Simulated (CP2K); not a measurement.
# Two attempts at C2H4InNO (SMILES [CH]1=NC[O][InH]1)

Wanted: energy and gradient of C2H4InNO, GFN2-xTB.

The calculation is run with CP2K 2026.2.

3 further runs of the same task are left out: 3 set aside as unsound or not needed.

### Step 1. Starting point

C2H4InNO: 9 atoms, total charge 0, spin state singlet. SMILES: `[CH]1=NC[O][InH]1`. The shape comes from GFN2-xTB, which is rough for such elements, and wasn't checked as a minimum.

Bond lengths: C1–N2 1.222 Å, N2–C3 1.458 Å, C3–O4 1.343 Å, C1–In5 2.309 Å, O4–In5 2.067 Å, C1–H6 1.079 Å, C3–H7 1.104 Å, C3–H8 1.104 Å, In5–H9 1.775 Å. Some angles: C1–N2–C3 123.9°, N2–C1–In5 107.8°, N2–C3–O4 115.5°, C3–O4–In5 115.9°, C1–In5–O4 76.9°, N2–C1–H6 125.7°, In5–C1–H6 126.5°, N2–C3–H7 104.0°, N2–C3–H8 103.9°, O4–C3–H7 112.6°.

### Step 2. First attempt

File molecule.inp:

```
&GLOBAL
 PROJECT molecule
 RUN_TYPE ENERGY_FORCE
 PRINT_LEVEL MEDIUM
&END GLOBAL

&FORCE_EVAL
 METHOD QS
 &DFT
  CHARGE 4
  &QS
   METHOD XTB
   EPS_DEFAULT 1.0E-10
   &XTB
    GFN_TYPE TBLITE
    &TBLITE
     METHOD GFN2
    &END TBLITE
    CHECK_ATOMIC_CHARGES F
   &END XTB
  &END QS
  &POISSON
   PERIODIC NONE
   POISSON_SOLVER ANALYTIC
  &END POISSON
  # SCF settings
  &SCF
   SCF_GUESS ATOMIC
   EPS_SCF 1.0E-06
   MAX_SCF 95
   ADDED_MOS 4
   &DIAGONALIZATION
    ALGORITHM STANDARD
   &END DIAGONALIZATION
   &MIXING
    METHOD DIRECT_P_MIXING
    ALPHA 0.4
   &END MIXING
   &SMEAR ON
    METHOD FERMI_DIRAC
    ELECTRONIC_TEMPERATURE [K] 300
   &END SMEAR
  &END SCF
  &PRINT
   &MOMENTS
    PERIODIC F
    REFERENCE COM
    MAX_MOMENT 1
   &END MOMENTS
   &MO ON
    ENERGIES T
    OCCUPATION_NUMBERS T
    NDIGITS 6
    &EACH
     QS_SCF 0
    &END EACH
    ADD_LAST NUMERIC
   &END MO
   &HIRSHFELD OFF
   &END HIRSHFELD
  &END PRINT
 &END DFT
 # structure
 &SUBSYS
  &CELL
   ABC 12.7 11.7 10.3
   PERIODIC NONE
  &END CELL
  &COORD
   C      0.239120     1.382990     0.490480
   N      1.109950     0.641170     0.060950
   C      0.862120    -0.713680    -0.417310
   O     -0.416450    -1.120300    -0.368090
   In    -1.768550     0.247310     0.389110
   H      0.390410     2.388320     0.853050
   H      1.267340    -0.713430    -1.443910
   H      1.528590    -1.338860     0.201680
   H     -3.212550    -0.773540     0.234040
  &END COORD
  &TOPOLOGY
   &CENTER_COORDINATES
   &END CENTER_COORDINATES
  &END TOPOLOGY
 &END SUBSYS
 &PRINT
  &FORCES ON
  &END FORCES
 &END PRINT
&END FORCE_EVAL
```

On the command line:

```bash
$ OMP_NUM_THREADS=1 cp2k.psmp molecule.inp > molecule.out
```

The program printed:

```text
CP2K| version string:                                       CP2K version 2026.2
[...]
 GLOBAL| Method name                                                        CP2K
[...]
 GLOBAL| Run type                                                   ENERGY_FORCE
[...]
                             - Atoms:                                          9
[...]
                             - Spherical basis functions:                     29
[...]
 Number of electrons:                                                         22
[...]
  *** SCF run converged in    19 steps ***
[...]
  Fermi energy:                                                -1.29530791987448
[...]
 TB_DIPOLE| Moment [Debye]         11.39274513      -2.87187572      -2.97566149
 TB_DIPOLE| Derivative [a.u.]       0.00000000       0.00000000       0.00000000
[...]
 ENERGY| Total FORCE_EVAL ( QS ) energy [hartree]            -11.224481138354344
 FORCES| Atomic forces [hartree/bohr]
 FORCES|   Atom     x               y               z               |f|
 FORCES|      1  1.11037920E-01 -2.04588788E-02 -2.62121963E-02   1.15909726E-01
 FORCES|      2 -8.96310027E-02  1.61446386E-02  2.06350761E-02   9.33818632E-02
 FORCES|      3 -1.26157903E-01  1.35670689E-02  2.59138082E-02   1.29504469E-01
 FORCES|      4  1.39029382E-01  5.89781762E-03 -2.09502436E-02   1.40722657E-01
 FORCES|      5 -6.92739131E-02  2.00707730E-02  1.95360018E-02   7.47219267E-02
 FORCES|      6 -6.92875710E-03  4.69085056E-02  1.91282004E-02   5.11302613E-02
 FORCES|      7  3.46487504E-02 -2.60557536E-02 -4.35714058E-02   6.14646696E-02
 FORCES|      8  4.23306221E-02 -4.42478919E-02  4.26996497E-03   6.13839564E-02
 FORCES|      9 -3.50550985E-02 -1.18262794E-02  1.25079410E-03   3.70173648E-02
 FORCES| Sum    -9.78384040E-16 -2.18575158E-16  2.43511808E-16
 FORCES| Total atomic force                                       1.03165325E-15
[...]
```

It took 0.28 s on 1 thread of Arm Neoverse V1, shared host.

### Step 3. Diagnosis

The program ended normally, but the settings are unsound, so its numbers aren't properties of the molecule.

What is wrong: the charge typed isn't that of the species meant. To mend it: charge 0 in place of 4.

### Step 4. Second attempt

File mol.inp:

```
&GLOBAL
  PROJECT mol
  RUN_TYPE ENERGY_FORCE
  PRINT_LEVEL MEDIUM
&END GLOBAL
&FORCE_EVAL
  METHOD QS
  &DFT
    &QS
      METHOD XTB
      EPS_DEFAULT 1.0E-10
      &XTB
        GFN_TYPE TBLITE
        &TBLITE
          METHOD GFN2
        &END TBLITE
        CHECK_ATOMIC_CHARGES F
      &END XTB
    &END QS
    &POISSON
      PERIODIC NONE
      POISSON_SOLVER ANALYTIC
    &END POISSON
    &SCF
      SCF_GUESS ATOMIC
      EPS_SCF 1.0E-06
      MAX_SCF 150
      ADDED_MOS 4
      &DIAGONALIZATION
        ALGORITHM STANDARD
      &END DIAGONALIZATION
      &MIXING
        METHOD DIRECT_P_MIXING
        ALPHA 0.4
      &END MIXING
      &SMEAR ON
        METHOD FERMI_DIRAC
        ELECTRONIC_TEMPERATURE [K] 300
      &END SMEAR
    &END SCF
    &PRINT
      &MOMENTS
        PERIODIC F
        REFERENCE COM
        MAX_MOMENT 1
      &END MOMENTS
      &MO ON
        ENERGIES T
        OCCUPATION_NUMBERS T
        NDIGITS 6
        &EACH
          QS_SCF 0
        &END EACH
        ADD_LAST NUMERIC
      &END MO
      &HIRSHFELD OFF
      &END HIRSHFELD
    &END PRINT
  &END DFT
  &SUBSYS
    &CELL
      ABC 12.7 11.7 10.3
      PERIODIC NONE
    &END CELL
    &COORD
      C      0.239120     1.382990     0.490480
      N      1.109950     0.641170     0.060950
      C      0.862120    -0.713680    -0.417310
      O     -0.416450    -1.120300    -0.368090
      In    -1.768550     0.247310     0.389110
      H      0.390410     2.388320     0.853050
      H      1.267340    -0.713430    -1.443910
      H      1.528590    -1.338860     0.201680
      H     -3.212550    -0.773540     0.234040
    &END COORD
    &TOPOLOGY
      &CENTER_COORDINATES
      &END CENTER_COORDINATES
    &END TOPOLOGY
  &END SUBSYS
  &PRINT
    &FORCES ON
    &END FORCES
  &END PRINT
&END FORCE_EVAL
```

On the command line:

```bash
$ OMP_NUM_THREADS=1 cp2k.psmp -i mol.inp > mol.out 2>&1
```

The program printed:

```text
CP2K| version string:                                       CP2K version 2026.2
[...]
 GLOBAL| Method name                                                        CP2K
[...]
 GLOBAL| Run type                                                   ENERGY_FORCE
[...]
                             - Atoms:                                          9
[...]
                             - Spherical basis functions:                     29
[...]
 Number of electrons:                                                         26
[...]
  *** SCF run converged in    19 steps ***
[...]
  Fermi energy:                                                -0.32969853110777
[...]
 TB_DIPOLE| Moment [Debye]          0.47416090       3.00068371       1.09350985
 TB_DIPOLE| Derivative [a.u.]       0.00000000       0.00000000       0.00000000
[...]
 ENERGY| Total FORCE_EVAL ( QS ) energy [hartree]            -14.472479709660353
 FORCES| Atomic forces [hartree/bohr]
 FORCES|   Atom     x               y               z               |f|
 FORCES|      1 -4.02200227E-04  2.77502124E-04  2.81590305E-04   5.63973006E-04
 FORCES|      2  1.77208102E-04 -1.10356712E-04 -1.48419974E-04   2.56144108E-04
 FORCES|      3  3.07135890E-05 -6.73719489E-05  7.35351085E-05   1.04353803E-04
 FORCES|      4 -9.33440871E-05 -2.79122742E-04 -2.54448318E-05   2.95415069E-04
 FORCES|      5  2.81924214E-04  2.39540824E-04 -1.00232418E-04   3.83285281E-04
 FORCES|      6  4.61411427E-05  1.92304376E-05 -4.04555130E-05   6.43075681E-05
 FORCES|      7 -9.09098425E-05  8.03543757E-05  3.66021952E-05   1.26732576E-04
 FORCES|      8  6.77780281E-05 -8.30051558E-05 -6.48267790E-05   1.25244674E-04
 FORCES|      9 -1.73109193E-05 -7.67712028E-05 -1.23480926E-05   7.96615397E-05
 FORCES| Sum     4.71343342E-16 -1.27271783E-16  3.14215342E-17
 FORCES| Total atomic force                                       4.89234060E-16
[...]
```

Wall time 0.28 s (1 thread of Arm Neoverse V1, shared host).

### Step 5. What came out

Level: GFN2-xTB.

```
                                 quantity         value
                             total energy  -14.47248 Eh
dipole moment (from atomic charges alone)        3.23 D
                              HOMO energy     -10.33 eV
                              LUMO energy      -8.08 eV
                            HOMO–LUMO gap       2.25 eV
                 largest force on an atom    0.029 eV/Å
```

In words: The dipole comes from point charges on the atoms alone, without atomic dipoles, so it is partial.
